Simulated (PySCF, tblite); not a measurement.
# C5H7BF radical: geometry, infrared bands and EPR parameters

What infrared bands and EPR parameters should C5H7BF radical (`[CH2]CBC1=C(F)C1`) show?

Programs: tblite 0.8.0 and PySCF 2.14.0, with density-fitted response routines of our own. Each step states its level of theory. These are calculated values for one molecule in the gas phase, unless marked as measured. Atoms are numbered from 0 throughout.

## Step 1: The molecule as given

14 atoms, charge 0, multiplicity 2; geometry from: force field or distance geometry start.

Bonds of the start (Å): C0–C1 1.52, C1–B2 1.61, B2–C3 1.56, C3–C4 1.44, C4–F5 1.36, C4–C6 1.39, C6–C3 1.40, C0–H7 1.11, C0–H8 1.11, C1–H9 1.10, C1–H10 1.11, B2–H11 1.18, C6–H12 1.12, C6–H13 1.11.

## Step 2: Relaxing the molecule with GFN2-xTB

What the job is given:

```
{"job": {"kind": "relax", "xc": "GFN2-xTB", "basis": "xTB"}, "charge": 0, "multiplicity": 2}
C     -2.013800     0.759200     0.611700
C     -1.688200    -0.497600    -0.172200
B     -0.263300    -1.082000     0.299700
C      1.038800    -0.272100     0.007600
C      1.716100     0.890800    -0.498500
F      1.675500     2.105600    -1.114900
C      2.433000    -0.154900     0.076600
H     -1.308400     1.585100     0.362800
H     -3.049300     1.087000     0.368000
H     -1.664000    -0.285000    -1.246700
H     -2.465200    -1.270300     0.031700
H     -0.211200    -2.148800     0.800300
H      2.817100     0.075100     1.102800
H      2.982200    -0.792700    -0.651100
```

Started as:

```console
OMP_NUM_THREADS=1 python probes_run.py task.json out
```

One launch serves the whole session: the jobs run in the order shown.

Standard output:

```text
step      E/eV     max force
  0    -543.86241    6.796
  1    -544.81785    2.925
  2    -544.99793    3.717
  3    -545.18058    0.729
  4    -545.25145    0.589
  5    -545.30088    0.583
  6    -545.33590    0.445
  7    -545.35447    0.370
  8    -545.36966    0.313
  9    -545.38230    0.278
 10    -545.39389    0.228
 11    -545.40222    0.225
 12    -545.40725    0.177
 13    -545.41032    0.144
 14    -545.41275    0.147
 15    -545.41505    0.154
 16    -545.41758    0.148
 17    -545.42070    0.178
 18    -545.42437    0.171
 19    -545.42762    0.124
 20    -545.42983    0.107
 21    -545.43138    0.125
 22    -545.43330    0.130
 23    -545.43640    0.155
 24    -545.44048    0.172
 25    -545.44453    0.162
 26    -545.44813    0.147
 27    -545.45215    0.166
 28    -545.45694    0.193
 29    -545.46112    0.177
 30    -545.46364    0.098
 31    -545.46487    0.095
 32    -545.46569    0.086
 33    -545.46673    0.107
 34    -545.46816    0.119
 35    -545.47029    0.144
 36    -545.47260    0.189
 37    -545.47666    0.212
 38    -545.48204    0.297
 39    -545.48730    0.292
 40    -545.49458    0.231
 41    -545.49763    0.382
 42    -545.50162    0.177
 43    -545.50485    0.148
 44    -545.51236    0.165
 45    -545.51495    0.145
 46    -545.51818    0.195
 47    -545.52031    0.130
 48    -545.52262    0.087
 49    -545.52514    0.206
 50    -545.52646    0.136
 51    -545.52785    0.073
 52    -545.52937    0.085
 53    -545.53046    0.106
 54    -545.53135    0.081
 55    -545.53236    0.078
 56    -545.53316    0.059
 57    -545.53367    0.062
 58    -545.53438    0.063
 59    -545.53523    0.053
 60    -545.53585    0.063
 61    -545.53617    0.032
 62    -545.53634    0.037
 63    -545.53650    0.027
 64    -545.53671    0.029
 65    -545.53690    0.031
 66    -545.53704    0.024
 67    -545.53715    0.024
 68    -545.53724    0.030
 69    -545.53732    0.035
 70    -545.53741    0.037
 71    -545.53752    0.028
 72    -545.53764    0.031
 73    -545.53777    0.028
 74    -545.53791    0.035
 75    -545.53807    0.033
 76    -545.53822    0.045
 77    -545.53838    0.040
 78    -545.53852    0.038
 79    -545.53872    0.036
 80    -545.53892    0.049
 81    -545.53922    0.062
 82    -545.53944    0.041
 83    -545.53958    0.022
 84    -545.53964    0.033
 85    -545.53972    0.031
 86    -545.53980    0.022
 87    -545.53989    0.016
 88    -545.53993    0.016
 89    -545.53997    0.017
 90    -545.54004    0.028
 91    -545.54011    0.021
 92    -545.54020    0.030
 93    -545.54029    0.029
 94    -545.54043    0.033
 95    -545.54060    0.044
 96    -545.54090    0.051
 97    -545.54133    0.057
 98    -545.54181    0.045
 99    -545.54218    0.047
100    -545.54246    0.043
101    -545.54261    0.030
102    -545.54272    0.040
103    -545.54286    0.025
104    -545.54298    0.026
105    -545.54309    0.031
106    -545.54321    0.043
107    -545.54336    0.031
108    -545.54349    0.031
109    -545.54357    0.023
110    -545.54363    0.023
111    -545.54370    0.017
112    -545.54374    0.017
113    -545.54376    0.020
114    -545.54379    0.024
115    -545.54384    0.025
116    -545.54390    0.025
117    -545.54398    0.023
118    -545.54406    0.026
119    -545.54403    0.055
120    -545.54416    0.018
121    -545.54421    0.019
122    -545.54435    0.027
123    -545.54443    0.029
124    -545.54466    0.037
125    -545.54487    0.042
126    -545.54525    0.063
127    -545.54563    0.087
128    -545.54171    0.345
129    -545.54615    0.070
130    -545.54645    0.063
131    -545.54721    0.081
132    -545.54762    0.148
133    -545.54830    0.091
134    -545.54896    0.081
135    -545.54841    0.169
136    -545.54969    0.076
137    -545.55014    0.059
138    -545.55094    0.140
139    -545.55191    0.185
140    -545.55476    0.203
141    -545.55766    0.466
142    -545.57165    0.779
143    -545.61680    1.091
144    -545.66285    1.501
145    -545.19791    4.625
146    -545.62208    3.867
147    -545.85670    2.269
148    -545.91155    1.294
149    -545.94283    1.403
150    -546.05074    1.106
151    -546.10736    1.165
152    -546.10679    1.383
153    -546.15887    0.657
154    -546.17638    0.721
155    -546.20004    0.416
156    -546.22770    0.496
157    -546.24737    0.519
158    -546.26120    0.471
159    -546.27629    0.395
160    -546.29235    0.480
161    -546.30745    0.334
162    -546.31938    0.291
163    -546.33386    0.305
164    -546.34230    0.318
165    -546.35162    0.285
166    -546.36050    0.214
167    -546.36945    0.179
168    -546.37567    0.250
169    -546.38423    0.268
170    -546.39479    0.276
171    -546.40619    0.395
172    -546.41351    0.196
173    -546.42015    0.227
174    -546.42353    0.247
175    -546.42620    0.135
176    -546.42735    0.152
177    -546.42797    0.079
178    -546.42846    0.052
179    -546.42888    0.056
180    -546.42912    0.051
181    -546.42928    0.028
182    -546.42938    0.025
183    -546.42945    0.037
184    -546.42951    0.029
185    -546.42959    0.025
186    -546.42966    0.032
187    -546.42974    0.044
188    -546.42988    0.060
189    -546.43010    0.075
190    -546.43037    0.072
191    -546.43062    0.050
192    -546.43079    0.028
193    -546.43091    0.023
194    -546.43100    0.029
195    -546.43107    0.018
196    -546.43111    0.014
197    -546.43113    0.012
198    -546.43115    0.011
199    -546.43117    0.010
```

Along the way: (not every step is listed)

```csv
step,energy from step 0 (eV),largest force (eV/Å)
0,0.0000,6.7965
1,-0.9554,2.9250
2,-1.1355,3.7174
3,-1.3182,0.7292
4,-1.3890,0.5887
5,-1.4385,0.5833
6,-1.4735,0.4448
7,-1.4921,0.3699
8,-1.5072,0.3126
26,-1.5857,0.1467
44,-1.6499,0.1648
62,-1.6739,0.0374
80,-1.6765,0.0486
98,-1.6794,0.0455
116,-1.6815,0.0246
134,-1.6866,0.0812
152,-2.2444,1.3827
170,-2.5324,0.2761
188,-2.5675,0.0601
194,-2.5686,0.0287
195,-2.5687,0.0184
196,-2.5687,0.0140
197,-2.5687,0.0120
198,-2.5687,0.0106
199,-2.5688,0.0099
```

Distances of close pairs at the start and the end, largest changes first:

```csv
bond,before (Å),after (Å),change (Å)
C0–B2,2.560,1.695,-0.865
C3–C6,1.401,1.542,+0.141
C3–C4,1.438,1.319,-0.119
C1–B2,1.611,1.695,+0.084
C0–C1,1.517,1.433,-0.084
C4–C6,1.392,1.465,+0.073
B2–C3,1.561,1.511,-0.050
C4–F5,1.363,1.323,-0.040
```

The final coordinates are the input of the step that follows.

## Step 3: Vibrational analysis with GFN2-xTB

What the job is given:

```
{"job": {"kind": "ir", "xc": "GFN2-xTB", "basis": "xTB"}, "charge": 0, "multiplicity": 2}
C     -1.666709     0.320425    -0.830610
C     -1.802839    -0.393019     0.404491
B     -0.385123    -0.725943    -0.463329
C      0.852926    -0.041934     0.068229
C      1.457184     0.943221     0.703933
F      1.401643     2.090591     1.359361
C      2.387494    -0.077670     0.215882
H     -2.238452     0.009237    -1.690433
H     -1.418656     1.369428    -0.804797
H     -2.473920    -1.235152     0.461304
H     -1.654290     0.133555     1.333307
H     -0.311805    -1.741414    -1.042901
H      2.840265    -0.776311     0.911971
H      3.011605     0.124514    -0.648573
```

Standard output:

```text
mode    cm-1     km/mol
  1      64.1      2.39
  2      98.4      2.37
  3     121.5      0.98
  4     271.5      2.11
  5     319.8      1.30
  6     371.5      1.30
  7     410.4      8.51
  8     495.7      5.39
  9     627.9      8.86
 10     697.3      6.92
 11     723.3     40.46
 12     808.2     26.99
 13     816.4      8.44
 14     844.5      2.65
 15     846.8     31.33
 16     947.9     11.13
 17     953.9     33.81
 18     971.6     27.03
 19    1010.6      2.32
 20    1014.7      6.89
 21    1039.3     94.52
 22    1169.5      0.04
 23    1182.8     81.16
 24    1243.0     29.20
 25    1285.7     89.46
 26    1402.5      0.39
 27    1463.2      3.59
 28    1476.4      3.07
 29    1852.7    324.46
 30    2631.6    139.34
 31    2995.5     34.15
 32    3014.5     47.84
 33    3084.2      7.48
 34    3086.1     19.50
 35    3098.9      1.31
 36    3119.2     48.71
```

The strongest bands and the atoms that carry them (share of the mass-weighted mode):

```csv
cm⁻¹,km/mol,atoms
723,40.5,"F5 38 %, C3 32 %, C6 12 %"
1039,94.5,"H11 32 %, C6 17 %, H12 15 %, H13 15 %"
1183,81.2,"C6 30 %, C4 21 %, C3 19 %, B2 11 %"
1286,89.5,"C4 20 %, C3 19 %, B2 15 %"
1853,324.5,"C4 53 %, C3 39 %"
2632,139.3,H11 92 %
3014,47.8,"H12 48 %, H13 48 %"
3119,48.7,"H10 29 %, H8 23 %, H9 21 %, H7 18 %"
```

The optimised geometry no longer has the bonds of the starting formula, so what follows describes that rearranged structure.

## Step 4: g tensor and hyperfine couplings: B3LYP/pcH-1

The job, as its differences from that of step 3:

```diff
@@ -1,2 +1,2 @@
-{"job": {"kind": "ir", "xc": "GFN2-xTB", "basis": "xTB"}, "charge": 0, "multiplicity": 2}
+{"job": {"kind": "epr", "basis": "pcH-1"}, "charge": 0, "multiplicity": 2}
 C     -1.666709     0.320425    -0.830610
```

Level: UKS B3LYP, pcH-1 on B C F H, non-relativistic, mean-field spin-orbit, GIAO.

Standard output:

```text
UKS, coarse grid
  cycle   1  E = -319.21694210  |g| = 4.29e-01
  cycle   2  E = -319.02498922  |g| = 7.60e-01
  cycle   3  E = -319.30103606  |g| = 1.22e-01
  cycle   4  E = -319.30699478  |g| = 5.50e-02
  cycle   5  E = -319.30819887  |g| = 1.81e-02
  cycle   6  E = -319.30836705  |g| = 6.17e-03
  cycle   7  E = -319.30840864  |g| = 2.72e-03
  cycle   8  E = -319.30841982  |g| = 1.74e-03
  cycle   9  E = -319.30842315  |g| = 5.05e-04
UKS, final grid
  cycle   1  E = -319.30848076  |g| = 5.52e-04
  cycle   2  E = -319.30848058  |g| = 9.33e-04
  cycle   3  E = -319.30848103  |g| = 1.66e-04
  cycle   4  E = -319.30848105  |g| = 7.92e-05
  cycle   5  E = -319.30848107  |g| = 4.99e-05
  cycle   6  E = -319.30848108  |g| = 8.33e-06
E = -319.30848108 Eh   <S^2> = 0.7631 (exact 0.7500)
g shifts (ppm)      1          2          3
  rmc          -153       -153       -153
  gc             35          7         49
  oz_so         400        903       2297
  total         283        757       2194
hyperfine (MHz)  atom isotope    a_iso     a_fc   dipolar eigenvalues
    0   13C      32.94      32.94    -23.36    -22.14     45.50
    1   13C      32.80      32.80    -23.40    -22.18     45.58
    2   11B       2.85       2.85    -20.83    -17.58     38.41
    3   13C     -22.42     -22.42    -11.67      2.29      9.37
    4   13C      38.59      38.59    -29.65    -26.64     56.29
    5   19F      66.47      66.47    -93.36    -80.31    173.67
    6   13C     -14.06     -14.06     -2.57      0.56      2.01
    7    1H      21.60      21.60    -11.79     -1.21     13.01
    8    1H       6.41       6.41    -11.50     -1.13     12.62
    9    1H      21.38      21.38    -11.83     -1.19     13.02
   10    1H       6.30       6.30    -11.53     -1.12     12.65
   11    1H     -19.88     -19.88    -10.74     -1.11     11.85
   12    1H      57.41      57.41     -1.55     -1.43      2.98
   13    1H      57.34      57.34     -1.55     -1.42      2.97
```

Run time: 45 s. Hardware: 1 thread of Arm Neoverse V1, shared host; peak memory 0.88 GiB.

Principal g values 2.00260, 2.00308, 2.00451; g(iso) = 2.00340, against 2.00232 for a free electron.

Hyperfine couplings, nucleus by nucleus at this fixed geometry (no averaging over rotations):

```csv
nuclei,isotope,a(iso) (MHz),"a(iso) (G, at g = 2.0023)",largest dipolar term (MHz)
F5,19F,66.5,23.7,173.7
H12,1H,57.4,20.5,3.0
H13,1H,57.3,20.5,3.0
C4,13C,38.6,13.8,56.3
C0,13C,32.9,11.8,45.5
C1,13C,32.8,11.7,45.6
C3,13C,-22.4,-8.0,-11.7
H7,1H,21.6,7.7,13.0
H9,1H,21.4,7.6,13.0
H11,1H,-19.9,-7.1,11.8
C6,13C,-14.1,-5.0,-2.6
H8,1H,6.4,2.3,12.6
H10,1H,6.3,2.2,12.6
B2,11B,2.9,1.0,38.4
```

Mulliken spin populations:

C0 0.24; C1 0.24; B2 0.32; C3 -0.13; C4 0.30; F5 0.03; C6 -0.03; H7 0.00; H8 0.00; H9 0.00; H10 0.00; H11 -0.02; H12 0.03; H13 0.03

The fields below are evaluated on a grid from the run's orbitals.

ELF in a plane through or near 6 of the atoms.

Values, 10 rows by 14 columns:
```
0.00 0.00 0.00 0.00 0.00 0.00 0.00 0.00 0.00 0.00 0.00 0.00 0.00 0.00
0.00 0.00 0.00 0.00 0.02 0.03 0.00 0.00 0.00 0.00 0.00 0.00 0.00 0.00
0.00 0.00 0.00 0.36 0.80 0.82 0.32 0.00 0.00 0.00 0.00 0.00 0.00 0.00
0.00 0.00 0.00 0.15 0.70 0.67 0.08 0.00 0.02 0.06 0.09 0.02 0.00 0.00
0.00 0.00 0.11 0.53 0.75 0.37 0.79 0.05 0.11 0.75 0.52 0.10 0.00 0.00
0.00 0.01 0.12 0.57 0.49 0.61 0.50 0.59 0.60 0.69 0.21 0.03 0.00 0.00
0.00 0.00 0.05 0.43 0.55 0.56 0.44 0.47 0.69 0.10 0.01 0.00 0.00 0.00
0.00 0.00 0.00 0.02 0.05 0.01 0.08 1.00 1.00 0.74 0.00 0.00 0.00 0.00
0.00 0.00 0.00 0.00 0.00 0.00 0.03 0.72 0.85 0.16 0.00 0.00 0.00 0.00
0.00 0.00 0.00 0.00 0.00 0.00 0.00 0.00 0.00 0.00 0.00 0.00 0.00 0.00
```
The map spans 10.9 Å across and 9.6 Å up, centred on the molecule. Atoms in the plane (x, y in Å): B2 (0.5, -0.8), C3 (-0.8, -0.2), C4 (-1.7, 0.9), F5 (-1.9, 2.2), C6 (-2.4, -0.4), H11 (0.7, -1.9).

On the surface of density 0.002 e/bohr³ the electrostatic potential runs from -0.55 to 0.89 V.

The spin density lies nearest to C4 20 %; B2 20 %; C0, C1 about 15 % each; C3 7 % (beta excess).

## Step 5: What came out

| quantity | value |
| --- | --- |
| strongest single infrared mode (GFN2-xTB) | 1853 cm⁻¹, 324 km/mol |
| zero-point energy (GFN2-xTB) | 65.1 kcal/mol |
| g(iso) (B3LYP) | 2.00340 |
| ⟨S²⟩ | 0.763 (exact 0.75) |
| largest a(iso) | 19F on F5, 66.5 MHz |
| potential on the surface of density 0.002 e/bohr³, 1st and 99th percentile | -0.55 V and 0.89 V |

What this shows: Relaxing lowered the energy by 2.569 eV in 199 steps; the close pair that moved most is C0–B2, from 2.560 to 1.695 Å. The frame itself reshapes: C0···B2 goes from 2.56 to 1.69 Å. No mode is imaginary among the 36: a minimum at this level. The strongest single mode, at 1853 cm⁻¹, moves mainly C4 and C3. Unscaled tight-binding wavenumbers are off by several per cent, some by more. Its intensities can rank the bands wrongly. The structure rearranged or came apart on optimisation; the results belong to the end geometry, not to the formula as drawn. The largest spin populations lie on B2 (0.32 e), C4 (0.30 e), C1 (0.24 e), C0 (0.24 e). The isotropic g lies 1.1 ppt above the free-electron value. The conformer search found further structures of the same energy, which may be mirror or relabelled copies of this one.
